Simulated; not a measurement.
# SnI4: the cost of one run

Program: an electronic-structure code. Level of theory: DFT PBEsol, scalar-relativistic, plane waves, PAW. These are calculated values, not measurements.

4 further runs of the same task are left out: 2 that didn't finish, 2 set aside as unsound or not needed.

### 1 The structure to begin with

The structure is cubic, space group P-43m (No. 215). Conventional cell: a = 6.161 Å, b = 6.161 Å, c = 6.161 Å, α = 90.00°, β = 90.00°, γ = 90.00°. Sn (site symmetry -43m) is surrounded by 4 I at 2.68 Å. I (site symmetry 3m) is surrounded by 1 Sn at 2.68 Å.

As a file:

```cif
data_structure
_symmetry_space_group_name_H-M 'P-43m'
_symmetry_Int_Tables_number 215
_cell_length_a 6.1605
_cell_length_b 6.1605
_cell_length_c 6.1605
_cell_angle_alpha 90.000
_cell_angle_beta 90.000
_cell_angle_gamma 90.000
_cell_volume 233.81
loop_
_atom_site_label
_atom_site_type_symbol
_atom_site_symmetry_multiplicity
_atom_site_Wyckoff_symbol
_atom_site_fract_x
_atom_site_fract_y
_atom_site_fract_z
_atom_site_occupancy
Sn1 Sn 1 a 0.00000 0.00000 0.00000 1
I1 I 4 e 0.25135 0.25135 0.25135 1
```

It is built from the cell relaxed beforehand with the same method (46.76 Å³/atom).

### 2 The reference: the undisturbed cell on the scan's mesh

input.yaml reads:

```yaml
crystal:
  lattice:
    - [0.0, -6.1605431663, 0.0]
    - [0.0, 0.0, -6.1605431663]
    - [12.3210863326, 0.0, 0.0]
  atoms:
    - { symbol: Sn, position: [0.0, 0.0, 0.5] }
    - { symbol: Sn, position: [0.0, 0.0, 0.0] }
    - { symbol: I, position: [0.7486548391, 0.7486548391, 0.1256725804] }
    - { symbol: I, position: [0.7486548391, 0.7486548391, 0.6256725804] }
    - { symbol: I, position: [0.2513451609, 0.7486548391, 0.3743274196] }
    - { symbol: I, position: [0.2513451609, 0.7486548391, 0.8743274196] }
    - { symbol: I, position: [0.2513451609, 0.2513451609, 0.1256725804] }
    - { symbol: I, position: [0.2513451609, 0.2513451609, 0.6256725804] }
    - { symbol: I, position: [0.7486548391, 0.2513451609, 0.3743274196] }
    - { symbol: I, position: [0.7486548391, 0.2513451609, 0.8743274196] }
basis:
  ecutwfc: 420
kpoints:
  mp_grid: { grid: [5, 5, 3] }
hamiltonian:
  xc: pbesol
scf:
  occupations: { method: gaussian, width: 0.05 }
output:
  forces: true
  stress: true
  eigenvalues: true
  write_density: true
  write_potential: true
  elf: true
  volumetric_format: npy
```

Launch:

```console
dft run input.yaml --threads 2 --pin off --max-ram 5120MiB --backend cpu --events-out ev --progress --plain --runs-dir out
```

**Question.** How long does this run take on 2 threads of Arm Neoverse V1, shared host, and how much memory does it need?

About 49 s, with a peak of 1 GiB.
